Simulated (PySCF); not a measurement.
# Solver options tried on EuH2 (octet)

Aim: find out which solver settings change the answer for EuH2 (octet).

Computed with PySCF 2.14.0. Level: each script names its method and basis.

1 further run of the same task is left out (it didn't finish). Runs told in other sessions of the task aren't counted.

### Step 1. Where the work starts

EuH2 (octet): 3 atoms, charge 0, spin multiplicity 8.

Bond lengths: Eu1–H2 2.128 Å, Eu1–H3 2.128 Å. Angles: H2–Eu1–H3 115.1°.

### Step 2. The run that the others are compared with

input.py

```python
from pyscf import gto, scf, mp

mol = gto.M(
    atom='Eu -0.0036 -0.0144 0; H 0.2761 1.092 1.796; H 0.2761 1.092 -1.796',
    basis='jorge-dzp',
    charge=0,
    spin=7,
    symmetry=True,
    verbose=4,
)
mf = scf.UHF(mol)
mf.kernel()
mp.MP2(mf).kernel()
mf.dip_moment()
print('orbital energies (hartree):', [e[max(0, n-3):n+3].round(4) for e, n in zip(mf.mo_energy, mol.nelec)])
```

Launch:

```sh
$ OMP_NUM_THREADS=1 python input.py
```

Its log is not repeated here.

In short: E(SCF) = -10406.959963 Eh, 12 cycles, E(MP2) − E(SCF) = -0.99425 Eh, ⟨S²⟩ = 15.761, μ = 8.66 D (of the SCF density).

No relativity is included for the heavy element. No search for the lowest state was made; open d or f shells can end in a higher solution. The octet is typed in the script; nothing here shows that it is the ground state.

### Step 3. Initial guess 1e

Variant 1 changes initial guess: minao → 1e.

Changes to input.py since step 2:

```diff
@@ -11,2 +11,3 @@
 mf = scf.UHF(mol)
+mf.init_guess = '1e'
 mf.kernel()
```

Launch:

```sh
$ OMP_NUM_THREADS=1 python input.py
```

What it wrote, shortened:

```text
[lines on the frontier levels of each cycle are left out]
PySCF version 2.14.0

[INPUT] verbose = 4
[INPUT] num. atoms = 3
[INPUT] num. electrons = 65
[INPUT] charge = 0
[INPUT] spin (= nelec alpha-beta = 2S) = 7
[INPUT] symmetry True subgroup None
[INPUT] Mole.unit = angstrom
[INPUT] Symbol           X                Y                Z      unit          X                Y                Z       unit  Magmom
[INPUT]  1 Eu    -0.003600000000  -0.014400000000   0.000000000000 AA   -0.006803014048  -0.027212056194   0.000000000000 Bohr   0.0
[INPUT]  2 H      0.276100000000   1.092000000000   1.796000000000 AA    0.521753382992   2.063580928025   3.393948119719 Bohr   0.0
[INPUT]  3 H      0.276100000000   1.092000000000  -1.796000000000 AA    0.521753382992   2.063580928025  -3.393948119719 Bohr   0.0

nuclear repulsion = 31.4816178854433
point group symmetry = C2v
symmetry origin: [0.00946026 0.03712004 0.        ]
symmetry axis x: [-9.69499973e-01  2.45091416e-01  8.87245327e-18]
symmetry axis y: [ 0.00000000e+00 -3.62005876e-17  1.00000000e+00]
symmetry axis z: [-2.45091416e-01 -9.69499973e-01 -3.50964687e-17]
num. orbitals of irrep A1 = 34
num. orbitals of irrep A2 = 10
num. orbitals of irrep B1 = 17
num. orbitals of irrep B2 = 20
number of shells = 27
number of NR pGTOs = 170
number of NR cGTOs = 81
basis = jorge-dzp
ecp = {}

******** <class 'pyscf.scf.uhf_symm.SymAdaptedUHF'> ********
method = SymAdaptedUHF
initial guess = 1e
damping factor = 0
level_shift factor = 0
DIIS = <class 'pyscf.scf.diis.CDIIS'>
diis_start_cycle = 1
diis_space = 8
diis_damp = 0
SCF conv_tol = 1e-09
SCF conv_tol_grad = None
SCF max_cycles = 50
direct_scf = True
direct_scf_tol = 1e-13
number electrons alpha = 36  beta = 29
Freeze 0 electrons in irreps []
    65 free electrons in irreps A1 A2 B1 B2
Set gradient conv threshold to 3.16228e-05
Initial guess from hcore.

init E= -10206.7401596485

cycle= 1 E= -10035.818247279  delta_E=  171  |g|= 35.3  |ddm|= 45.5

cycle= 2 E= -10305.8825750022  delta_E= -270  |g|= 24.8  |ddm|= 40.3

cycle= 3 E= -10400.3239662932  delta_E= -94.4  |g|= 3.61  |ddm|= 12.1

cycle= 4 E= -10378.3858885603  delta_E= 21.9  |g|=  8.9  |ddm|= 21.2

cycle= 5 E= -10403.7464568052  delta_E= -25.4  |g|= 3.11  |ddm|= 10.4
cycle= 6 E= -10406.2269934822  delta_E= -2.48  |g|= 1.32  |ddm|= 15.6
cycle= 7 E= -10406.4963828517  delta_E= -0.269  |g|= 0.801  |ddm|= 0.572
cycle= 8 E= -10406.6504985558  delta_E= -0.154  |g|= 0.278  |ddm|= 1.04
cycle= 9 E= -10406.6730653754  delta_E= -0.0226  |g|= 0.0927  |ddm|= 0.685
cycle= 10 E= -10406.680436401  delta_E= -0.00737  |g|= 0.036  |ddm|= 0.544
[... 22 lines of further cycles left out ...]
cycle= 33 E= -10406.6756347365  delta_E= -3.19e-06  |g|= 0.00388  |ddm|= 0.0188
cycle= 34 E= -10406.6756367768  delta_E= -2.04e-06  |g|= 0.0047  |ddm|= 0.0231
cycle= 35 E= -10406.675638527  delta_E= -1.75e-06  |g|= 0.000822  |ddm|= 0.0111
cycle= 36 E= -10406.6756413274  delta_E= -2.8e-06  |g|= 0.00127  |ddm|= 0.0328
cycle= 37 E= -10406.675641645  delta_E= -3.18e-07  |g|= 4.18e-05  |ddm|= 0.00173
cycle= 38 E= -10406.6756418505  delta_E= -2.06e-07  |g|= 0.000107  |ddm|= 0.00608
cycle= 39 E= -10406.6756419472  delta_E= -9.68e-08  |g|= 4.96e-05  |ddm|= 0.00425
cycle= 40 E= -10406.6756419897  delta_E= -4.25e-08  |g|= 4.63e-05  |ddm|= 0.00352
cycle= 41 E= -10406.6756419977  delta_E= -8.03e-09  |g|= 1.82e-05  |ddm|= 0.000845
cycle= 42 E= -10406.6756419978  delta_E= -7.28e-12  |g|= 1.82e-05  |ddm|= 4.93e-05
Extra cycle  E= -10406.6756420007  delta_E= -2.97e-09  |g|= 2.53e-05  |ddm|= 0.000157
converged SCF energy = -10406.6756420007  <S^2> = 15.764527  2S+1 = 8.003631

******** <class 'pyscf.mp.ump2.UMP2'> ********
nocc = (np.int64(36), np.int64(29)), nmo = (81, 81)
E(UMP2) = -10407.6452310802  E_corr = -0.969589079474835
E(SCS-UMP2) = -10407.5272289301  E_corr = -0.851586929413688
E_corr(same-spin) = -0.359907653026286
E_corr(oppo-spin) = -0.609681426448549
Dipole moment(X, Y, Z, Debye): -1.42629, -5.64194, -0.00000
orbital energies (hartree): [array([-0.3686, -0.3491, -0.2002, -0.015 ,  0.0793,  0.21  ]), array([-1.1404, -0.3599, -0.3367,  0.0147,  0.1091,  0.1654])]
```

Wall time 8.1 s (1 thread of Arm Neoverse N1, shared host).

This run: E(SCF) = -10406.675642 Eh (+7.7368 eV from the base), 42 cycles, E(MP2) − E(SCF) = -0.96959 Eh, ⟨S²⟩ = 15.765, μ = 5.82 D (of the SCF density).

### Step 4. Initial guess core

Variant 2 changes initial guess: minao → core.

Changes to input.py since step 2:

```diff
@@ -11,2 +11,3 @@
 mf = scf.UHF(mol)
+mf.init_guess = 'core'
 mf.kernel()
```

Launch:

```sh
$ OMP_NUM_THREADS=1 python input.py
```

What it wrote, shortened:

```text
[lines on the frontier levels of each cycle are left out]
[... 32 set-up lines left out, the same as in an earlier log ...]
initial guess = core
[... 15 set-up lines left out, the same as in an earlier log ...]
init E= -10363.6037933623

cycle= 1 E= -10406.8453023713  delta_E= -43.2  |g|= 0.556  |ddm|= 3.06
cycle= 2 E= -10406.9495628439  delta_E= -0.104  |g|= 0.144  |ddm|= 0.728
cycle= 3 E= -10406.9586872354  delta_E= -0.00912  |g|= 0.0618  |ddm|= 0.254
cycle= 4 E= -10406.9597263457  delta_E= -0.00104  |g|= 0.0135  |ddm|= 0.0532
cycle= 5 E= -10406.9599304837  delta_E= -0.000204  |g|= 0.00402  |ddm|= 0.0392
cycle= 6 E= -10406.9599591567  delta_E= -2.87e-05  |g|= 0.00206  |ddm|= 0.0156
cycle= 7 E= -10406.959962422  delta_E= -3.27e-06  |g|= 0.000641  |ddm|= 0.00482
cycle= 8 E= -10406.9599631699  delta_E= -7.48e-07  |g|= 0.000262  |ddm|= 0.00187
cycle= 9 E= -10406.9599633647  delta_E= -1.95e-07  |g|= 9.22e-05  |ddm|= 0.00109
cycle= 10 E= -10406.9599633958  delta_E= -3.11e-08  |g|= 4.19e-05  |ddm|= 0.000468
cycle= 11 E= -10406.9599634027  delta_E= -6.93e-09  |g|= 1.49e-05  |ddm|= 0.00025
cycle= 12 E= -10406.9599634034  delta_E= -7.17e-10  |g|= 3.44e-06  |ddm|= 9.2e-05
Extra cycle  E= -10406.9599634035  delta_E= -6e-11  |g|= 1.79e-06  |ddm|= 7.81e-06
converged SCF energy = -10406.9599634035  <S^2> = 15.761017  2S+1 = 8.0027538

******** <class 'pyscf.mp.ump2.UMP2'> ********
nocc = (np.int64(36), np.int64(29)), nmo = (81, 81)
E(UMP2) = -10407.954218158  E_corr = -0.994254754481324
E(SCS-UMP2) = -10407.8194410559  E_corr = -0.859477652450526
E_corr(same-spin) = -0.384955445685072
E_corr(oppo-spin) = -0.609299308796252
Dipole moment(X, Y, Z, Debye): -2.12264, -8.39645,  0.00000
orbital energies (hartree): [array([-0.7032, -0.3076, -0.2867,  0.0211,  0.127 ,  0.3795]), array([-0.9585, -0.3079, -0.284 ,  0.0228,  0.1326,  0.4535])]
```

Wall time 6 s (1 thread of Arm Neoverse N1, shared host).

This run: E(SCF) = -10406.959963 Eh (no change), 12 cycles, E(MP2) − E(SCF) = -0.99425 Eh, ⟨S²⟩ = 15.761, μ = 8.66 D (of the SCF density).

### Step 5. Comparison

| run | E(SCF) (hartree) | from base (eV) | cycles | gap, α spin (eV) | SCF dipole (D) | after the SCF |
| --- | --- | --- | --- | --- | --- | --- |
| base | -10406.959963 | 0 | 12 | 8.38 | 8.66 | MP2 correlation -27.055 eV |
| initial guess 1e | -10406.675642 | +7.7368 | 42 | 5.04 | 5.82 | MP2 correlation -26.384 eV |
| initial guess core | -10406.959963 | 0.0000 | 12 | 8.38 | 8.66 | MP2 correlation -27.055 eV |

Wall time on 1 thread of Arm Neoverse N1, shared host, start-up included: base 6.1 s; initial guess 1e 8.1 s; initial guess core 6 s.

Distance from each run's final energy (log10 hartree) by cycle:

| run | cycle 1 | cycle 2 | cycle 3 | cycle 5 | cycle 8 | cycle 12 |
| --- | --- | --- | --- | --- | --- | --- |
| base | -0.9 | -2.0 | -2.9 | -4.5 | -6.6 | -10.0 |
| initial guess 1e | 2.6 | 2.0 | 0.8 | 0.5 | -1.6 | -2.7 |
| initial guess core | -0.9 | -2.0 | -2.9 | -4.5 | -6.6 | -10.0 |

The SCF energy stays the same, to the digits that matter, with initial guess core. PySCF falls back to minao for a guess that it doesn't know or can't read, so that run repeats the base. With initial guess 1e the SCF ends in another solution, 7.74 eV higher: the path to self-consistency decides the state here.
